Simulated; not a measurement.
**1T monolayer PtSe2, cell of 3 atoms**

Aim: the perfect cell at several levels of theory (PBEsol, HSE06 and r²SCAN), as the reference that defects and stacks are counted from.

Program: an electronic-structure code, PAW, plane waves. These are calculated values, not measurements.

**1. The starting cell**

3 atoms (1 Pt, 2 Se); a = 3.700 Å, b = 3.700 Å, c = 18.000 Å, α = 90.00°, β = 90.00°, γ = 120.00°.

Plan of the steps: (2) PBEsol single point at a 9×9×1 mesh, on 7 threads of Arm Neoverse-V2; (3) HSE06 single point at a 9×9×1 mesh, on 7 threads of Arm Neoverse-V2; (4) r²SCAN single point at a 9×9×1 mesh, on 7 threads of Arm Neoverse-V2.

**2. PBEsol on the given atoms**

in.yaml reads:

```yaml
crystal:
  lattice:
    - [3.700271, 0.000000, 0.000000]
    - [-1.850135, 3.204528, 0.000000]
    - [0.000000, 0.000000, 18.000000]
  atoms:
    - { symbol: Pt, position: [0.000000, 0.000000, 0.500000] }
    - { symbol: Se, position: [0.333333, 0.666667, 0.571975] }
    - { symbol: Se, position: [0.666667, 0.333333, 0.428025] }
kpoints:
  mp_grid: { grid: [9, 9, 1] }
  band_path: { path: [VBM, CBM], npoints: 2 }
hamiltonian:
  xc: pbesol
scf:
  occupations: { method: fermi_dirac, width: 0.01 }
output:
  forces: true
  eigenvalues: true
  stress: true
  populations: true
```

Output:

```text
Pseudopotentials: kind: paw
Functional definition: PBEsol
  exchange = pbesol_x
  correlation = pbesol_c
Crystal: 3 atoms, lattice volume = 213.437 Å³
Basis set: ecut = 420 eV, 4177 PW (Γ), exchange–correlation on 50×50×250 points (8 copies of the dense FFT grid, shifted against one another)
Bands: 30, of which v1, the nominal top of the filled ones, is band 25 counted from 1 (24 counted from 0)
Symmetry: 12 space group operations
Space group: P-3m1 (ITA 164), of the structure as read, at distance tolerance 6.0e-5 Å
k-points: 12 of 81
Non-local potential: Pt, projectors of the file, l = 0: 3, l = 1: 2, l = 2: 2, l = 3: 1
Non-local potential: Se, projectors of the file, l = 0: 2, l = 1: 2, l = 2: 3, l = 3: 1
PAW form: soft (Blöchl's): semilocal exchange-correlation on the pseudo side does not see the compensation charge
PAW frozen core: Pt, regenerated for the run's functional, and the local potential with it (the file was generated under x = pbe(κ = 0.804, μ = 0.2195149727645171), c = pbe(β = 0.06672455060314922))
PAW frozen core: Se, regenerated for the run's functional, and the local potential with it (the file was generated under x = pbe(κ = 0.804, μ = 0.2195149727645171), c = pbe(β = 0.06672455060314922))
PAW one-centre angular grid: Pt, 590 points (default); XC on 64 Gauss nodes
PAW one-centre angular grid: Se, 590 points (default); XC on 64 Gauss nodes
Initial density: superposition of atomic densities (neutral atoms: chi_scale 0, normalization atom), corrected by the library's trained network
Initial wavefunctions: pseudopotential atomic-orbital guess
Functional: x = pbesol(κ = 0.804, μ = 0.12345679012345678), c = pbesol(β = 0.046)
SCF iter   1: F=—  HF=-23233.342681 eV  |F-HF|=—  |Δ(HF+E_count)|=         —  Δρ=1.93e-3  dr2=6.81e-3  ethr=1.77e-3  ⟨swp⟩=8.7  Hψ=1708  notcnv=0
preconditioner: auto → Resta (q_TF=auto, 2.142 Å⁻¹)  ε∞=2.6  [insulator: Δε(μ)=1.408 eV  Ē_g=9.521 eV  σ=0.010 eV  W_gap=1.00  n_scr=42 (ndim 8)  ℏωp=11.9 eV  f_vac=0.680  D(μ)=0.00/eV (n_scr^D=0)  ε∞_Penn≈2.6  vacuum switching on, ρ_ref=6.6e-3 e/Å³]
SCF iter   2: F=—  HF=-23233.341009 eV  |F-HF|=—  |Δ(HF+E_count)|=   1.67e-3  Δρ=9.17e-4  dr2=2.83e-3  ethr=1.36e-5  ⟨swp⟩=3.0  Hψ=854  notcnv=0  defer=12
SCF iter   3: F=—  HF=-23233.340883 eV  |F-HF|=—  |Δ(HF+E_count)|=   1.26e-4  Δρ=5.47e-4  dr2=5.04e-4  ethr=5.66e-6  ⟨swp⟩=2.7  Hψ=506  notcnv=0  defer=12
SCF iter   4: F=—  HF=-23233.340931 eV  |F-HF|=—  |Δ(HF+E_count)|=   4.86e-5  Δρ=2.13e-4  dr2=5.94e-5  ethr=1.01e-6  ⟨swp⟩=2.3  Hψ=507  notcnv=0  defer=12
SCF iter   5: F=—  HF=-23233.340954 eV  |F-HF|=—  |Δ(HF+E_count)|=   2.28e-5  Δρ=6.85e-5  dr2=7.67e-6  ethr=1.19e-7  ⟨swp⟩=2.2  Hψ=527  notcnv=0  defer=12
SCF iter   6: F=—  HF=-23233.340958 eV  |F-HF|=—  |Δ(HF+E_count)|=   3.92e-6  Δρ=1.08e-5  dr2=2.68e-7  ethr=1.53e-8  ⟨swp⟩=2.0  Hψ=484  notcnv=0  defer=12
SCF iter   7: F=-23233.340958 eV  HF=-23233.340958 eV  |F-HF|=1.61e-8  |Δ(HF+E_count)|=   3.50e-7  Δρ=1.69e-6  dr2=1.08e-8  ethr=2.00e-10  ⟨swp⟩=11.1  Hψ=1586  notcnv=0
SCF 1 converged in 7 iterations: F = -23233.340958 eV  dr2 = 1.08e-8
NSCF: frozen V_eff on 7 k-points
NSCF: frozen V_eff on 7 k-points
NSCF: frozen V_eff on 5 k-points
NSCF: frozen V_eff on 3 k-points
NSCF: frozen V_eff on 7 k-points
NSCF: frozen V_eff on 6 k-points
NSCF: frozen V_eff on 7 k-points
NSCF: frozen V_eff on 3 k-points
NSCF: frozen V_eff on 4 k-points
NSCF: frozen V_eff on 7 k-points
NSCF: frozen V_eff on 4 k-points
NSCF: frozen V_eff on 4 k-points
NSCF: frozen V_eff on 3 k-points
SCF converged after 7 iterations
Free energy (F): -23233.340958 eV
Harris-Foulkes:  -23233.340958 eV  (|F-HF|=1.61e-8)
Internal energy: -23233.340958 eV  (E = F + TS)
E sigma→0 (E₀):  -23233.340958 eV
Fermi energy:    0.043166 eV
--- Per-component energies (eV) ---
  E_band       = -1598.693710
  E_kinetic    = 874.463321
  E_local      = -41411.502938  (includes V_loc(G=0)·N_el)
  E_nonlocal   = -981.598506
  E_hartree    = 20137.998885
  E_xc         = -466.698251
  E_vxc        = -498.159283  (∫ρ·V_xc dr)
  E_paw        = -13053.179229  (= ΣΔE_a)
  E_vpaw       = 142.112230  (= ΣTr[D̂ρ^β])
  E_aug_tail   = -0.000992  (compensation charges beyond the density's cutoff)
  E_ewald      = 11664.872870
  E_core_change = 2.303882  (= ΣΔE_core)
  E_smearing   = -0.000000  (= −TS)
  E_closure    = 0.000000  (closes the sum)
  Σ components = -23233.340958   (vs F -23233.340958, Δ=0.00e0)
--- Forces (eV/Å), atoms counted from 1 ---
  atom   1  Pt     0.00000000     0.00000000     0.00000000
  atom   2  Se    -0.00000000    -0.00000000    -0.00032590
  atom   3  Se     0.00000000     0.00000000     0.00032590
  max |Σ_I F_I| component: 2.31e-18 eV/Å
--- Stress (GPa, compression-positive) ---
       -0.002009      -0.000000      -0.000000
       -0.000000      -0.002009       0.000000
       -0.000000       0.000000      -0.000598
  P = ⅓ Tr σ = -0.0015 GPa (-0.015 kbar)
--- Band table (eV; the first three rows and the last of 12) ---
  k-point 0: bands = ["-99.1812", "-53.3784", "-53.3784", "-53.3076", "-48.0381", "-48.0381", "-48.0361", "-48.0361", "-48.0028", "-48.0028", "-47.9995", "-47.9995", "-47.9875", "-47.9870", "-14.8500", "-12.9248", "-5.9259", "-5.9259", "-5.8718", "-3.5971", "-3.5971", "-1.8852", "-1.2780", "-0.6559", "-0.6559", "2.4321", "2.4321", "3.9761", "4.6026", "5.0138"]
  k-point 1: bands = ["-99.1812", "-53.3797", "-53.3788", "-53.3075", "-48.0380", "-48.0379", "-48.0364", "-48.0361", "-48.0027", "-48.0026", "-47.9999", "-47.9996", "-47.9874", "-47.9870", "-14.7122", "-12.9377", "-5.9448", "-5.8435", "-5.7380", "-3.7990", "-3.6917", "-2.3142", "-1.0453", "-0.7291", "-0.6605", "1.5984", "2.2333", "4.4092", "4.9345", "5.4916"]
  k-point 2: bands = ["-99.1811", "-53.3830", "-53.3797", "-53.3073", "-48.0377", "-48.0374", "-48.0369", "-48.0362", "-48.0023", "-48.0019", "-48.0007", "-47.9998", "-47.9872", "-47.9870", "-14.3301", "-12.9744", "-5.9416", "-5.6479", "-5.4057", "-4.4989", "-3.8239", "-2.8501", "-1.0597", "-0.8976", "-0.8088", "0.7426", "2.0072", "5.0511", "5.2572", "5.5290"]
  k-point 11: bands = ["-99.1810", "-53.3864", "-53.3864", "-53.3068", "-48.0377", "-48.0372", "-48.0372", "-48.0358", "-48.0031", "-48.0008", "-48.0008", "-48.0000", "-47.9869", "-47.9869", "-13.0976", "-13.0976", "-6.0809", "-5.7022", "-5.7022", "-4.1753", "-4.1753", "-3.2590", "-2.9691", "-1.6359", "-1.6359", "1.1862", "1.1862", "5.5577", "7.5809", "7.5809"]
--- Löwdin populations: 3 sites ---
  site symbol       q [e]
     0     Pt     17.4512
     1     Se     16.1689
     2     Se     16.1689
  spilling = 0.004219 (of n_electrons = 50.000000)
```

Wall time 2.6 s (7 threads of Arm Neoverse-V2, shared host); peak memory 0.78 GiB.

At a 9×9×1 mesh the filled levels end at -0.656 eV and the empty ones begin at 0.743 eV, a spacing of 1.40 eV.

Between the zone's band edges, which the band path joins, the gap is 1.390 eV.

**3. HSE06 single point**

Changes to in.yaml since step 2:

```diff
@@ -13,3 +13,3 @@
 hamiltonian:
-  xc: pbesol
+  xc: hse06
 scf:
@@ -19,3 +19,2 @@
   eigenvalues: true
-  stress: true
   populations: true
```

The log of this run was not kept. Its report gave:

| item | value |
| --- | --- |
| plane waves | 4177 |
| k points | 12 |
| bands | 30 |
| electrons | 50 |
| SCF iterations | 20 |
| outer exchange loops | 3 |
| free energy (eV) | -23467.6096 |
| E at zero smearing (eV) | -23467.6096 |
| Fermi energy (eV) | -0.063 |
| largest force (eV/Å) | 0.043 on atom 2 |

It took 9.3 min on 7 threads of Arm Neoverse-V2, shared host; peak memory 4.9 GiB.

At a 9×9×1 mesh the filled levels end at -1.056 eV and the empty ones begin at 0.942 eV, a spacing of 2.00 eV.

Between the zone's band edges, which the band path joins, the gap is 1.993 eV.

**4. r²SCAN single point**

Changes to in.yaml since step 3:

```diff
@@ -13,3 +13,3 @@
 hamiltonian:
-  xc: hse06
+  xc: r2scan
 scf:
```

From the report of the run (the log itself wasn't saved):

| item | value |
| --- | --- |
| plane waves | 5405 |
| k points | 12 |
| bands | 30 |
| electrons | 50 |
| SCF iterations | 7 |
| free energy (eV) | -23494.3486 |
| E at zero smearing (eV) | -23494.3486 |
| Fermi energy (eV) | -0.077 |
| largest force (eV/Å) | 0.306 on atom 2 |

Wall time 6.6 s (7 threads of Arm Neoverse-V2, shared host); peak memory 1.1 GiB.

Top filled level -0.903 eV, lowest empty level 0.753 eV: 1.66 eV apart at a 9×9×1 mesh.

Between the zone's band edges, which the band path joins, the gap is 1.646 eV.

**5. Outcome**

```
 level                     time  top filled to lowest empty (eV)  gap over the zone (eV)  energy (eV/atom)  pressure (GPa)
PBEsol    2.6 s (7 CPU threads)                             1.40                    1.39        -7744.4470            0.00
 HSE06  9.3 min (7 CPU threads)                             2.00                    1.99        -7822.5365               -
r²SCAN    6.6 s (7 CPU threads)                             1.66                    1.65        -7831.4495               -
```

**Reading.** At the same k points, PBEsol gives a spacing 0.60 eV smaller and r²SCAN gives a spacing 0.34 eV smaller than the 2.00 eV of HSE06. Exact exchange costs time: HSE06 ran about 220 times as long as PBEsol on the same kind of device. No spin–orbit coupling is included; with elements this heavy it would shift the edges.
